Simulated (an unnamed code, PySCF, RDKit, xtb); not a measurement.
# ZnSiH3O+: from the formula to a structure

Task: start from the formula ZnSiH3O+ (charge +1), draw up candidate structures, narrow them down in stages, and characterise the one that lies lowest at 298.15 K.

Plan: many cheap relaxations first (GFN2-xTB), then density-functional screening, relaxation at PBE-D3(BJ)/def2-SVP, vibrations and a final energy. The numbers are computed, not measured.

8 further runs of the same task are left out: 8 set aside as unsound or not needed.

### 1 Possible bonding patterns

A program enumerates the bonding patterns with one Lewis structure each (two rings at most, one unusual centre or charged pair), with their diastereomers. O–O, O–halogen and N–halogen bonds and N–N–N chains are not drawn. That gives 13 candidates.

```
label               SMILES     spin
 c024      [OH2+][Si][ZnH]  singlet
 c101   [SiH+]=[O+][ZnH2-]  singlet
 c188      [OH2+][Zn][SiH]  singlet
 c212  [OH+]1[SiH+][ZnH-]1  singlet
 c388      [OH][Zn][SiH2+]  singlet
 c473      [OH2+][Si][ZnH]  triplet
 c644         O[SiH+][ZnH]  singlet
 c656      [OH2+][Zn][SiH]  triplet
 c705      [SiH][OH+][ZnH]  singlet
 c808   [OH+]=[Si+][ZnH2-]  singlet
 c840    [OH+]1[SiH2][Zn]1  singlet
 c872      [SiH][OH+][ZnH]  triplet
 c926      [SiH2+][O][ZnH]  singlet
```

Candidates are built by distance geometry, with a force field where one applies, in up to four conformers (letters a to d). 16 starts with atoms placed at random are added, to find patterns that the rules miss.

### 2 Search with GFN2-xTB

All 32 starts are relaxed the same way. One of them, c473b (enumerated, embedded by distance geometry), in full:

start.xyz

```xyz
6
c473b
O     -1.695256    -0.201862     1.663193
Si    -0.015839    -0.227183     1.038386
Zn    -0.100979    -1.138095    -1.539942
H     -2.124819    -0.798003     1.373671
H     -1.774600     0.856843     1.365095
H      0.160365    -0.364868    -2.951549
```

Launch:

```
$ xtb start.xyz --gfn 2 --opt --chrg 1 --uhf 2
```

Output, shortened:

```text
* xtb version 6.7.1
[...]
          :  # basis functions                  21          :
[...]
          :  # electrons                        14          :
[...]
          :  Hamiltonian                  GFN2-xTB          :
[...]
          :  net charge                          1          :
          :  unpaired electrons                  2          :
[...]
   *** convergence criteria satisfied after 15 iterations ***
[...]
   *** GEOMETRY OPTIMIZATION CONVERGED AFTER 29 ITERATIONS ***
[...]
   *** convergence criteria satisfied after 3 iterations ***
[...]
         ::                     SUMMARY                     ::
         :::::::::::::::::::::::::::::::::::::::::::::::::::::
         :: total energy              -7.373192490432 Eh    ::
         :: gradient norm              0.000532809262 Eh/a0 ::
         :: HOMO-LUMO gap              1.534586776314 eV    ::
         ::.................................................::
         :: SCC energy                -7.410393127361 Eh    ::
         :: -> isotropic ES            0.131636671940 Eh    ::
         :: -> anisotropic ES         -0.005393270427 Eh    ::
         :: -> anisotropic XC         -0.001146752363 Eh    ::
         :: -> dispersion             -0.002096352671 Eh    ::
         :: repulsion energy           0.037200636929 Eh    ::
         :: add. restraining           0.000000000000 Eh    ::
         :: total charge               1.000000000000 e     ::
         :::::::::::::::::::::::::::::::::::::::::::::::::::::
[...]
         8        1.0000           -0.4753773             -12.9357 (HOMO)
         9                         -0.4189822             -11.4011 (LUMO)
[...]
     #   Z          covCN         q      C6AA      α(0)
     1   8          2.252    -0.440    21.582     6.274
     2  14          1.529     0.494   184.320    28.937
     3  30          1.769     0.194   122.972    21.662
     4   1          0.804     0.365     0.555     1.170
     5   1          0.804     0.365     0.554     1.170
     6   1          0.882     0.022     2.716     2.580
[...]
     #   Z sym  total        # sym  WBO       # sym  WBO       # sym  WBO
 ---------------------------------------------------------------------------
     1   8      2.213 --     4      0.846     5      0.845     2      0.498
     2  14      1.575 --     3      0.898     1      0.498     6      0.141
     3  30      1.733 --     2      0.898     6      0.810
     4   1      0.866 --     1      0.846
     5   1      0.866 --     1      0.845
     6   1      0.951 --     3      0.810     2      0.141
 ---------------------------------------------------------------------------
[...]
molecular dipole:
                 x           y           z       tot (Debye)
 q only:       -1.634      -0.533       0.951
   full:       -2.310      -0.493       0.733       6.287
molecular quadrupole (traceless):
[...]
          | TOTAL ENERGY               -7.373192490432 Eh   |
          | GRADIENT NORM               0.000532809262 Eh/α |
          | HOMO-LUMO GAP               1.534586776314 eV   |
           -------------------------------------------------
[...]
```

### 3 What the search left

32 of the 32 relaxations converged; 13 ended on a minimum already found. 19 distinct structures remain:

| label | start | SMILES after | spin | energy (kcal/mol) | note |
| --- | --- | --- | --- | --- | --- |
| c204 | random and drawn | [SiH2][O][ZnH] ‡ | singlet | 0.0 |  |
| c257 | random and drawn | [OH][SiH2][Zn] ‡ | singlet | 13.2 |  |
| c212a | drawn and random | O[SiH+][ZnH] | singlet | 20.0 | bonds changed |
| c376 | random | [SiH2][O][H][Zn] ‡ | singlet | 20.1 |  |
| c644a | drawn | O[SiH+][ZnH] | singlet | 21.9 |  |
| c998 | random | [H][H].[OH][Si][Zn] ‡ | singlet | 33.6 | fell apart |
| c808a | drawn | [OH][Si][ZnH2] ‡ | singlet | 43.6 |  |
| c716 | random | [OH][Si][ZnH2] ‡ | singlet | 43.6 |  |
| c367 | random | [OH][Si].[ZnH2] ‡ | singlet | 44.2 | loosely bound |
| c315 | random | [O][SiH2].[ZnH] ‡ | singlet | 44.7 | fell apart |
| c790 | random | [SiH][OH+][ZnH] | singlet | 45.8 |  |
| c188a | drawn | [OH2].[SiH][Zn] ‡ | singlet | 50.5 | loosely bound |
| c422 | random | [H][H].[O][SiH].[Zn] ‡ | singlet | 66.1 | fell apart |
| c388a | drawn | [OH][Zn][SiH2+] | singlet | 67.3 |  |
| c024a | drawn | [OH2+][Si][ZnH] | singlet | 75.8 |  |
| c872a | drawn | O[SiH+][ZnH] | triplet | 81.0 | bonds changed |
| c656a | drawn | [OH2][ZnH][Si] ‡ | triplet | 89.4 | bonds changed |
| c473b | drawn | [OH2+][Si][ZnH] | triplet | 95.0 |  |
| c656b | drawn | [OH2].[Si].[ZnH] ‡ | triplet | 110.9 | loosely bound |

‡ marks the bonded skeleton alone, with all bonds drawn single: no Lewis structure was assigned that passes a check against the bond lengths.

GFN2-xTB has no spin polarisation, so it can't rank spin states and is rough for open shells.

### 4 Screening with a density functional

A choice of the minima (the low ones first, few conformers of a pattern, up to a cap) and the lowest that fell apart get a single point at r2SCAN-D4/def2-SVP on the tight-binding geometry, and one at HF/STO-3G for comparison. The lowest singlets are also tried as triplets at the same geometry (label ending in t). The first, c204:

input.yaml

```yaml
crystal:
  periodic: [false, false, false]
  atoms:
    - {symbol: O, position_ang: [0.211991, 0.085208, -0.046935]}
    - {symbol: Si, position_ang: [-1.310615, 0.298970, -0.186596]}
    - {symbol: Zn, position_ang: [2.057494, -0.176465, 0.120091]}
    - {symbol: H, position_ang: [-1.739881, 1.523046, -0.839785]}
    - {symbol: H, position_ang: [3.488013, -0.378472, 0.244421]}
    - {symbol: H, position_ang: [-2.166482, -0.745257, 0.349334]}
basis:
  gaussian: {orbitals: def2-SVP}
output: {orbitals: {seedname: orbitals}}
hamiltonian: {xc: r2scan, dispersion: d4}
scf: {lower_state_search: off}
total_charge: 1
```

Launch:

```
$ dft run input.yaml --threads 1 --pin off --max-ram 2610MiB --events-out events.jsonl --progress --plain --runs-dir runs
```

Output, shortened:

```text
Warning: RAYON_NUM_THREADS=1 ignored (pool sized by the plan → 1); use --threads N
Functional definition: r2SCAN
  name "r2SCAN"
[...]
871 factors; their error is unknown
[...]
mean field -58373.25822131 eV, -2145.1776728174 hartree, gradient 7.5e-6 eV, S^2 0.000000; 0 other end points of the search recorded, 0 dependent functions left out
reference -58373.25823432 eV, -2145.1776732958 hartree; 27, 27 occupied and 51, 51 virtual orbitals, 871 factors
Total energy: -58373.27834388 eV, -2145.1784123086 hartree
Checks for a lower state left out: stability, starts, cluster_reference, orbital_swaps, neighbouring_geometries, increment
```

Wall time 4.2 s (1 thread of Arm Neoverse N1, shared host).

Relative energies in kcal/mol, each column from its lowest structure that stays in one piece:

```
 label                 SMILES     spin  GFN2-xTB  HF/STO-3G  r2SCAN-D4/def2-SVP
  c204       [SiH2][O][ZnH] ‡  singlet       0.0       26.0                 0.0
  c257       [OH][SiH2][Zn] ‡  singlet      13.2        0.0                 6.8
 c212a           O[SiH+][ZnH]  singlet      20.0       59.5                17.1
 c644a           O[SiH+][ZnH]  singlet      21.9       62.4                19.0
  c998  [H][H].[OH][Si][Zn] ‡  singlet      33.6       52.5                37.3
  c376     [SiH2][O][H][Zn] ‡  singlet      20.1       73.3                40.2
 c257t       [OH][SiH2][Zn] ‡  triplet         –          –                65.8
c212at           O[SiH+][ZnH]  triplet         –          –                86.3
 c204t       [SiH2][O][ZnH] ‡  triplet         –          –               105.0
```

‡ marks the bonded skeleton alone, with all bonds drawn single: no Lewis structure was assigned that passes a check against the bond lengths.

### 5 Third filter: density-functional geometries

4 candidates are relaxed at PBE-D3(BJ)/def2-SVP (chosen among the lowest in one piece). The first, c204:

input.yaml

```yaml
crystal:
  periodic: [false, false, false]
  atoms:
    - symbol: O
      position_ang: [0.211991, 0.085208, -0.046935]
    - symbol: Si
      position_ang: [-1.310615, 0.298970, -0.186596]
    - symbol: Zn
      position_ang: [2.057494, -0.176465, 0.120091]
    - symbol: H
      position_ang: [-1.739881, 1.523046, -0.839785]
    - symbol: H
      position_ang: [3.488013, -0.378472, 0.244421]
    - symbol: H
      position_ang: [-2.166482, -0.745257, 0.349334]
basis:
  gaussian: {orbitals: def2-SVP}
scf: {lower_state_search: off}
total_charge: 1
hamiltonian: {xc: pbe, dispersion: d3bj}
relax: {f_tol: 0.003}
```

Launch:

```
$ dft run input.yaml --threads 1 --pin off --max-ram 2610MiB --events-out events.jsonl --progress --plain --runs-dir runs
```

Output, shortened:

```text
Warning: RAYON_NUM_THREADS=1 ignored (pool sized by the plan → 1); use --threads N
[...]
Functional definition: PBE
  name "PBE"
[...]
871 factors; their error is unknown
[...]
mean field -58361.49985653 eV, -2144.7455608822 hartree, gradient 2.6e-6 eV, S^2 0.000000; 0 other end points of the search recorded, 0 dependent functions left out
[...]
reference -58361.49989959 eV, -2144.7455624644 hartree; 27, 27 occupied and 51, 51 virtual orbitals, 871 factors
relax step   1: F+E_penalty+E_count = -58361.59817986 eV  Δ(F+E_penalty+E_count) = +0.000e0 eV  max|allowed force component| = 1.746e0 eV/Å  Δτ_max = 0.0000 Å  (17 SCF iters, accepted)
[...]
relax step   4: F+E_penalty+E_count = -58361.69150504 eV  Δ(F+E_penalty+E_count) = -9.885e-5 eV  max|allowed force component| = 3.389e-2 eV/Å  Δτ_max = 0.0051 Å  (13 SCF iters, accepted)
[...]
relax step   5: F+E_penalty+E_count = -58361.69152137 eV  Δ(F+E_penalty+E_count) = -1.634e-5 eV  max|allowed force component| = 4.303e-4 eV/Å  Δτ_max = 0.0010 Å  (12 SCF iters, accepted)
Total energy: -58361.69156450 eV, -2144.7526060201 hartree
Atom 0 at     0.246050     0.079938    -0.045242 Å, force     0.000184    -0.000335    -0.000373 eV/Å
Atom 1 at    -1.307195     0.298267    -0.186058 Å, force    -0.000430     0.000231     0.000172 eV/Å
Atom 2 at     2.087024    -0.180312     0.120602 Å, force     0.000298     0.000068     0.000084 eV/Å
Atom 3 at    -1.815599     1.533704    -0.845917 Å, force    -0.000047    -0.000242     0.000144 eV/Å
Atom 4 at     3.572482    -0.390364     0.254153 Å, force    -0.000056     0.000029     0.000084 eV/Å
Atom 5 at    -2.242242    -0.734204     0.342991 Å, force     0.000050     0.000248    -0.000112 eV/Å
Dipole moment:    -1.062566     0.149584    -0.096122 e Å
Checks for a lower state left out: stability, starts, cluster_reference, orbital_swaps, neighbouring_geometries, increment
```

It took 14 s on 1 thread of Arm Neoverse N1, shared host.

Energy change by step (eV): 0.0000, -0.0788, -0.0932, -0.0933, -0.0933.

After the run. Bond lengths: O1–Si2 1.575 Å, O1–Zn3 1.867 Å, Si2–H4 1.490 Å, Zn3–H5 1.506 Å, Si2–H6 1.490 Å. Angles: Si2–O1–Zn3 179.9°, O1–Si2–H4 119.4°, O1–Si2–H6 119.4°, O1–Zn3–H5 180.0°, H4–Si2–H6 121.2°.

### 6 The relaxed candidates

| label | spin | r2SCAN-D4/def2-SVP (kcal/mol) | PBE-D3(BJ)/def2-SVP, relaxed (kcal/mol) | time |
| --- | --- | --- | --- | --- |
| c257 | singlet | 6.8 | 0.0 | 54 s |
| c204 | singlet | 0.0 | 3.5 | 14 s |
| c212a | singlet | 17.1 | 15.4 | 22 s |
| c644a | singlet | 19.0 | 16.6 | 22 s |

c257: Bond lengths: O1–Si2 1.642 Å, Si2–Zn3 2.517 Å, Si2–H4 1.496 Å, O1–H5 0.977 Å, Si2–H6 1.489 Å. Angles: O1–Si2–Zn3 107.2°, O1–Si2–H4 117.6°, O1–Si2–H6 110.3°, Zn3–Si2–H4 100.5°, Zn3–Si2–H6 98.7°, Si2–O1–H5 122.0°, H4–Si2–H6 119.2°.

c204: Bond lengths: O1–Si2 1.575 Å, O1–Zn3 1.867 Å, Si2–H4 1.490 Å, Zn3–H5 1.506 Å, Si2–H6 1.490 Å. Angles: Si2–O1–Zn3 179.9°, O1–Si2–H4 119.4°, O1–Si2–H6 119.4°, O1–Zn3–H5 180.0°, H4–Si2–H6 121.2°.

c212a: Bond lengths: O1–Si2 1.630 Å, Si2–Zn3 2.465 Å, O1–H4 0.981 Å, Si2–H5 1.509 Å, Zn3–H6 1.530 Å. Angles: O1–Si2–Zn3 112.4°, O1–Si2–H5 112.6°, Zn3–Si2–H5 135.1°, Si2–O1–H4 125.4°, Si2–Zn3–H6 178.8°.

c644a: Bond lengths: O1–Si2 1.631 Å, Si2–Zn3 2.479 Å, O1–H4 0.979 Å, Si2–H5 1.500 Å, Zn3–H6 1.531 Å. Angles: O1–Si2–Zn3 125.0°, O1–Si2–H5 105.0°, Zn3–Si2–H5 130.0°, Si2–O1–H4 124.8°, Si2–Zn3–H6 179.5°.

### 7 Are they minima? Harmonic frequencies

The lowest few in one piece go on as finalists (c644a drops out). Harmonic vibrations at PBE-D3(BJ)/def2-SVP test each finalist and give the zero-point energy and the thermal terms. The first, c257:

input.yaml

```yaml
crystal:
  periodic: [false, false, false]
  atoms:
    - {symbol: O, position_ang: [-1.437325, -1.212030, -0.347626]}
    - {symbol: Si, position_ang: [-0.375308, -0.283127, 0.491484]}
    - {symbol: Zn, position_ang: [1.141115, 0.818646, -1.188462]}
    - {symbol: H, position_ang: [0.630143, -0.982634, 1.350446]}
    - {symbol: H, position_ang: [-1.261742, -2.153395, -0.540619]}
    - {symbol: H, position_ang: [-1.054373, 0.934629, 1.013346]}
basis:
  gaussian:
    orbitals: def2-SVP
total_charge: 1
hamiltonian:
  xc: pbe
  dispersion: d3bj
scf:
  lower_state_search: off
phonons: {}
```

Launch:

```
$ dft run input.yaml --threads 1 --pin off --max-ram 2610MiB --events-out events.jsonl --progress --plain --runs-dir runs
```

Output, shortened:

```text
Warning: RAYON_NUM_THREADS=1 ignored (pool sized by the plan → 1); use --threads N
[... 2 set-up lines as earlier in the session ...]
[...]
871 factors; their error is unknown
[...]
mean field -58361.72343754 eV, -2144.7537773327 hartree, gradient 1.5e-6 eV, S^2 0.000000; 0 other end points of the search recorded, 0 dependent functions left out
[...]
reference -58361.72347556 eV, -2144.7537787300 hartree; 27, 27 occupied and 51, 51 virtual orbitals, 871 factors
[...]
871 factors; their error is unknown
mean field -58361.72337007 eV, -2144.7537748531 hartree, gradient 1.0e-6 eV, S^2 0.000000; 0 other end points of the search recorded, 0 dependent functions left out
[...]
reference -58361.72340810 eV, -2144.7537762509 hartree; 27, 27 occupied and 51, 51 virtual orbitals, 871 factors
[...]
871 factors; their error is unknown
[...]
reference -58361.72345595 eV, -2144.7537780094 hartree; 27, 27 occupied and 51, 51 virtual orbitals, 871 factors
Total energy: -58361.84311766 eV, -2144.7581754960 hartree
Atom 0 at    -1.437325    -1.212030    -0.347626 Å, force    -0.001960    -0.001598    -0.001351 eV/Å
Atom 1 at    -0.375308    -0.283127     0.491484 Å, force     0.001745     0.001011     0.001449 eV/Å
Atom 2 at     1.141115     0.818646    -1.188462 Å, force     0.000194     0.000270    -0.000312 eV/Å
Atom 3 at     0.630143    -0.982634     1.350446 Å, force     0.000272    -0.000254     0.000321 eV/Å
Atom 4 at    -1.261742    -2.153395    -0.540619 Å, force     0.000031     0.000116    -0.000074 eV/Å
Atom 5 at    -1.054373     0.934629     1.013346 Å, force    -0.000282     0.000455    -0.000032 eV/Å
Dipole moment:     0.348207    -0.082893    -0.038519 e Å
Vibrations: 143.70 241.41 354.07 464.32 628.13 735.72 769.83 857.38 951.36 2199.45 2260.66 3729.14 cm⁻¹, zero-point energy 0.826674 eV
Checks for a lower state left out: stability, starts, cluster_reference, orbital_swaps, neighbouring_geometries, increment
```

It took 78 s on 1 thread of Arm Neoverse N1, shared host.

### 8 Thermal terms of the finalists

At 298.15 K and 1 atm, ideal gas, rigid rotor and harmonic oscillator:

| label | SMILES | spin | point group | lowest mode (cm⁻¹) | zero-point (kcal/mol) | G − E (kcal/mol) |
| --- | --- | --- | --- | --- | --- | --- |
| c257 | [OH][SiH2][Zn] ‡ | singlet | C1 | 144 | 19.1 | 0.5 |
| c204 | [SiH2+][O][ZnH] | singlet | C2v | 57 | 16.0 | -2.0 |
| c212a | O[SiH+][ZnH] | singlet | Cs | 128 | 17.5 | -0.8 |

Chiral structures get −RT ln 2 for their mirror image.

‡ marks the bonded skeleton alone, with all bonds drawn single: no Lewis structure was assigned that passes a check against the bond lengths.

### 9 Last filter: a higher level

Each finalist gets a single point at CCSD(T)/def2-TZVP.

c257, CCSD(T)/def2-TZVP:

Edit input.yaml of step 7 so:

```diff
@@ -1 +1,4 @@
+basis:
+  gaussian:
+    orbitals: def2-TZVP
 crystal:
@@ -9,11 +12,5 @@
     - {symbol: H, position_ang: [-1.054373, 0.934629, 1.013346]}
-basis:
-  gaussian:
-    orbitals: def2-SVP
 total_charge: 1
-hamiltonian:
-  xc: pbe
-  dispersion: d3bj
-scf:
-  lower_state_search: off
-phonons: {}
+correlation:
+  method: ccsd_t
+  frozen_orbitals: {O: 1, H: 0, Si: 5, Zn: 5}
```

Launch:

```
$ dft run input.yaml --threads 1 --pin off --max-ram 2610MiB --events-out events.jsonl --progress --plain --runs-dir runs
```

Output, shortened:

```text
Warning: RAYON_NUM_THREADS=1 ignored (pool sized by the plan → 1); use --threads N
Functional definition: HF
  name "HF"
[...]
978 factors; integrals over basis functions are off by at most 1.4e-3 eV
[...]
mean field -58318.72474545 eV, -2143.1736045440 hartree, gradient 2.1e-6 eV, S^2 0.000000; 0 other end points of the search recorded, 0 dependent functions left out
11 core orbitals not correlated, not the lowest: weight in the atoms' cores, before any rotation towards them, 1.000 or more for the frozen orbitals, at most 0.000 for the correlated occupied ones
reference -58318.72474545 eV, -2143.1736045440 hartree; 16, 16 occupied and 107, 107 virtual orbitals, 978 factors
second order -27.13223822 eV of doubles, -0.00000000 eV of singles
cycle   1  -24.30955098 eV  change     2.8e0 eV  update   1.5e-1
[...]
cycle  12  -25.61155105 eV  change   -5.9e-7 eV  update   6.5e-6
perturbative correction -0.66763955 eV, -0.0245353010 hartree
Total energy: -58345.00393605 eV, -2144.1393469859 hartree
```

It took 99 s on 1 thread of Arm Neoverse N1, shared host; peak memory 0.81 GiB.

### 10 c204 at CCSD(T)/def2-TZVP

input.yaml

```yaml
crystal:
  periodic: [false, false, false]
  atoms:
    - {symbol: O, position_ang: [0.246050, 0.079938, -0.045242]}
    - {symbol: Si, position_ang: [-1.307195, 0.298267, -0.186058]}
    - {symbol: Zn, position_ang: [2.087024, -0.180312, 0.120602]}
    - {symbol: H, position_ang: [-1.815599, 1.533704, -0.845917]}
    - {symbol: H, position_ang: [3.572482, -0.390364, 0.254153]}
    - {symbol: H, position_ang: [-2.242242, -0.734204, 0.342991]}
basis:
  gaussian:
    orbitals: def2-TZVP
total_charge: 1
magnetization:
  spin_polarized: false
  initial_magnetization: 0
correlation:
  method: ccsd_t
  frozen_orbitals: {O: 1, H: 0, Si: 5, Zn: 5}
```

Launch:

```
$ dft run input.yaml --threads 1 --pin off --max-ram 2610MiB --events-out events.jsonl --progress --plain --runs-dir runs
```

Output, shortened:

```text
Warning: RAYON_NUM_THREADS=1 ignored (pool sized by the plan → 1); use --threads N
[... 2 set-up lines as earlier in the session ...]
[...]
978 factors; integrals over basis functions are off by at most 1.2e-3 eV
[...]
mean field -58318.93456158 eV, -2143.1813151444 hartree, gradient 5.5e-6 eV, S^2 0.000000; 0 other end points of the search recorded, 0 dependent functions left out
11 core orbitals not correlated, not the lowest: weight in the atoms' cores, before any rotation towards them, 1.000 or more for the frozen orbitals, at most 0.000 for the correlated occupied ones
reference -58318.93456158 eV, -2143.1813151444 hartree; 16, 16 occupied and 107, 107 virtual orbitals, 978 factors
second order -27.10623099 eV of doubles, -0.00000000 eV of singles
cycle   1  -24.10752121 eV  change     3.0e0 eV  update   1.6e-1
[...]
cycle  12  -25.50116453 eV  change    2.3e-5 eV  update   7.8e-6
perturbative correction -0.64661939 eV, -0.0237628244 hartree
Total energy: -58345.08234550 eV, -2144.1422284800 hartree
```

Run time: 91 s. Hardware: 1 thread of Arm Neoverse N1, shared host; peak memory 0.81 GiB.

### 11 Putting it together

Energies in kcal/mol from c204; G adds the thermal terms to the CCSD(T)/def2-TZVP energy. The columns left of the relaxed level are at the tight-binding geometries.

```csv
label,SMILES,spin,GFN2-xTB,HF/STO-3G,r2SCAN-D4/def2-SVP,PBE-D3(BJ)/def2-SVP,HF/def2-TZVP,MP2/def2-TZVP,CCSD(T)/def2-TZVP,G,share at equilibrium,T1
c204,[SiH2+][O][ZnH],singlet,0.0,0.0,0.0,0.0,0.0,0.0,0.0,0.0,99.9 %,0.017
c257,[OH][SiH2][Zn] ‡,singlet,13.2,-26.0,6.8,-3.5,4.8,4.2,1.8,4.3,0.1 %,0.015
c212a,O[SiH+][ZnH],singlet,20.0,33.4,17.1,11.9,18.1,18.4,16.5,17.8,< 0.1 %,0.016
```

‡ marks the bonded skeleton alone, with all bonds drawn single: no Lewis structure was assigned that passes a check against the bond lengths.

Lowest found: c204, `[SiH2+][O][ZnH]`, a singlet of point group C2v. Bond lengths: O1–Si2 1.575 Å, O1–Zn3 1.867 Å, Si2–H4 1.490 Å, Zn3–H5 1.506 Å, Si2–H6 1.490 Å. Angles: Si2–O1–Zn3 179.9°, O1–Si2–H4 119.4°, O1–Si2–H6 119.4°, O1–Zn3–H5 180.0°, H4–Si2–H6 121.2°.

```xyz
6

O     0.2460    0.0799   -0.0452
Si   -1.3072    0.2983   -0.1861
Zn    2.0870   -0.1803    0.1206
H    -1.8156    1.5337   -0.8459
H     3.5725   -0.3904    0.2542
H    -2.2422   -0.7342    0.3430
```

(Part 1 of 2 ends here.)
